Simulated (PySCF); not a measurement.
# InClF2 (SMILES [F][In]([F])[Cl]): BP86/ma-def2-TZVP (core potential)

Aim: the vertical ionisation energy of InClF2 at BP86/ma-def2-TZVP (core potential), from 2 runs. 

The results are computed with PySCF 2.14.0.

4 further runs of the same task are left out: 2 that didn't finish, 2 set aside as unsound or not needed.

## (1) Starting point

InClF2 has 4 atoms, charge 0, and is taken as a singlet. As SMILES, `[F][In]([F])[Cl]`. Geometry: relaxed at PBE0-D4/def2-TZVP.

Bond lengths: F1–In2 1.923 Å, In2–F3 1.923 Å, In2–Cl4 2.277 Å. Angles: F1–In2–F3 114.8°, F1–In2–Cl4 122.6°, F3–In2–Cl4 122.6°.

## (2) The energy at BP86/ma-def2-TZVP (core potential)

run.py

```python
# [F][In]([F])[Cl]
from pyscf import gto, dft

mol = gto.Mole()
mol.atom = '''
F        0.588200       0.614600       1.749600
In       0.046700      -0.040500       0.025100
F        0.831500      -1.720700      -0.482100
Cl      -1.410900       1.086300      -1.312800
'''
mol.ecp = {'In': 'def2-svp'}
mol.verbose = 3
mol.max_memory = 1860
mol.basis = 'ma-def2-tzvp'
mol.charge = 0
mol.build()

calc0 = dft.RKS(mol)
calc0.xc = 'bp86'
calc0.grids.level = 4
calc0.conv_tol = 1e-10
calc0.kernel()
if not calc0.converged:
    calc0 = calc0.newton().run(calc0.mo_coeff, calc0.mo_occ)

e_final = calc0.e_tot
print('E(%s) = %.9f' % ('BP86', e_final))
```

Run with:

```sh
$ OMP_NUM_THREADS=1 python run.py
```

Log:

```text
converged SCF energy = -850.387011911784
E(BP86) = -850.387011912
```

It took 29 s on 1 thread of Arm Neoverse V1, shared host; peak memory 1.3 GiB.

## (3) The doublet cation, same level

calc.py

```python
from pyscf import gto, dft

mol = gto.M(
    atom=[
    ('F', (0.588200, 0.614600, 1.749600)),
    ('In', (0.046700, -0.040500, 0.025100)),
    ('F', (0.831500, -1.720700, -0.482100)),
    ('Cl', (-1.410900, 1.086300, -1.312800)),
],
    max_memory=1860,
    basis='ma-def2-tzvp',
    ecp={'In': 'def2-svp'},
    verbose=3,
    spin=1,
    charge=1,
)

myscf = dft.UKS(mol, xc='bp86')
myscf.grids.level = 4
myscf.conv_tol = 1e-10
myscf.kernel()
if not myscf.converged:
    myscf = myscf.newton().run(myscf.mo_coeff, myscf.mo_occ)

etot = myscf.e_tot
print('Final energy', etot)
```

Run with:

```sh
$ OMP_NUM_THREADS=1 python calc.py
```

Log:

```text
WARN: HOMO -0.606602134507785 >= LUMO -0.606602134507782

WARN: HOMO -0.530245848432513 >= LUMO -0.530232566349408

SCF not converged.
SCF energy = -849.945161156249 after 50 cycles  <S^2> = 0.75298574  2S+1 = 2.0029835
converged SCF energy = -849.94516137404  <S^2> = 0.75298523  2S+1 = 2.002983
Final energy -849.9451613740403
```

It took 3 min on 1 thread of Arm Neoverse V1, shared host; peak memory 1.4 GiB.

## (4) Results

At BP86/ma-def2-TZVP (core potential):

```
                                          quantity          value
                      singlet InClF2: total energy  -850.38701 Eh
                     singlet InClF2: dipole moment         1.18 D
                       singlet InClF2: HOMO energy       -8.59 eV
                       singlet InClF2: LUMO energy       -4.31 eV
                     singlet InClF2: HOMO–LUMO gap        4.28 eV
                      doublet cation: total energy  -849.94516 Eh
doublet cation: HOMO energy (highest over α and β)      -15.37 eV
 doublet cation: LUMO energy (lowest over α and β)      -15.27 eV
                              doublet cation: ⟨S²⟩          0.753
vertical ionisation energy (to the doublet cation)      12.023 eV
```

What this shows: The vertical ionisation energy comes to 12.02 eV (277 kcal/mol). −ε(HOMO) before ionisation, 8.59 eV, is 3.44 eV below this ionisation energy. Mulliken charges (singlet InClF2) run from -0.44 on F1 to +1.15 on In2; they depend strongly on the basis.
